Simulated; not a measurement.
**C3H8BNO: comparison of dispersion corrections**

A script is to give a comparison of dispersion corrections; the system is C3H8BNO.

Program: the Python package of the program. The levels of theory stand in the script. These are calculated values, not measurements.

## (1) The structure

Bond lengths: C1–B2 1.612 Å, B2–C3 1.599 Å, C3–C4 1.426 Å, C4–N5 1.512 Å, B2–O6 1.515 Å, C4–O6 1.433 Å, C1–H7 1.085 Å, C1–H8 1.119 Å, C1–H9 1.097 Å, C3–H10 1.156 Å, C3–H11 1.081 Å, C4–H12 1.094 Å, N5–H13 1.051 Å, N5–H14 1.084 Å. Angles (14 of 25 angles, heavy atoms first): C1–B2–C3 129.5°, C1–B2–O6 134.9°, C3–B2–O6 83.6°, B2–C3–C4 90.0°, C3–C4–N5 111.4°, C3–C4–O6 93.1°, N5–C4–O6 106.9°, B2–O6–C4 93.3°, B2–C1–H7 108.7°, B2–C1–H8 104.0°, B2–C1–H9 108.6°, B2–C3–H10 109.7°, B2–C3–H11 113.0°, C4–C3–H10 109.5°.

The script holds or builds the structure itself.

## (2) The code

run_disp.py reads:

```python
"""Dispersion corrections for C3H8BNO."""

from dataclasses import dataclass

import dft


@dataclass(frozen=True)
class RunConfig:
    basis_set: str = "def2-SVP"


cfg = RunConfig()

geometry_ang = [
    ("C", (-0.3031, -2.0582, 0.9611)),
    ("B", (0.1276, -0.511, 0.8251)),
    ("C", (1.0422, 0.1975, -0.2788)),
    ("C", (0.2553, 1.382, -0.172)),
    ("N", (-0.5728, 1.6076, -1.4164)),
    ("O", (-0.616, 0.8083, 0.8103)),
    ("H", (0.0431, -2.5933, 0.0833)),
    ("H", (-1.4216, -2.0281, 0.9652)),
    ("H", (0.0542, -2.4365, 1.9269)),
    ("H", (2.0958, 0.3945, 0.1554)),
    ("H", (1.0439, -0.3246, -1.2256)),
    ("H", (0.7124, 2.2964, 0.2181)),
    ("H", (-1.2246, 0.8103, -1.6246)),
    ("H", (-1.2494, 2.4258, -1.1992)),
]
system = dft.Crystal.molecule()
for symbol, xyz in geometry_ang:
    system = system.atom(symbol, xyz)

model = system.calculation().basis(gaussian=cfg.basis_set)
for name in ["pbe", "b3lyp"]:
    for correction in ("d3bj", "d4"):
        summary = model.functional(name, dispersion=correction).run(threads=1, backend="cpu").report
        print(f"{name:8s} {correction:5s} total {summary['free_energy_ev']:.5f} eV, of which dispersion {1000 * summary['dispersion']['energy']['ev']:.2f} meV")
```

## (3) Launch

Launch:

```sh
> python run_disp.py
```

Standard output:

```text
pbe      d3bj  total -7439.62080 eV, of which dispersion -271.79 meV
pbe      d4    total -7439.61312 eV, of which dispersion -264.10 meV
b3lyp    d3bj  total -7449.33388 eV, of which dispersion -456.28 meV
b3lyp    d4    total -7449.29741 eV, of which dispersion -419.81 meV
```

Wall time 18 s (1 thread of Arm Neoverse V1, shared host); peak memory 0.29 GiB.

## (4) The engine's runs

From the records of these 4 runs:

```tsv
run	functional	dispersion	energy (eV)	SCF cycles	CPU time (s)
1	pbe	d3bj	-7439.6208	20	4
2	pbe	d4	-7439.6131	20	4
3	b3lyp	d3bj	-7449.3339	18	4.6
4	b3lyp	d4	-7449.2974	18	4.6
```

Totals under unlike functionals or potentials can't be compared directly.

## (5) Results

| quantity | value |
| --- | --- |
| dispersion energy | -456.28 to -264.1 meV |
| runs compared | 4 |

**Reading.** The dispersion term depends on the functional it is damped for, so it isn't a property of the molecule alone. All 4 runs converged, in 18 to 20 cycles. Notes:
- The geometry is a force-field or estimated start, not a minimum of this method, and the basis set is short of its limit. D4 holds the three-body term, and d3bj doesn't.
- b3lyp holds the VWN-RPA fit, as in Gaussian; the form of ORCA and Turbomole is b3lyp5.
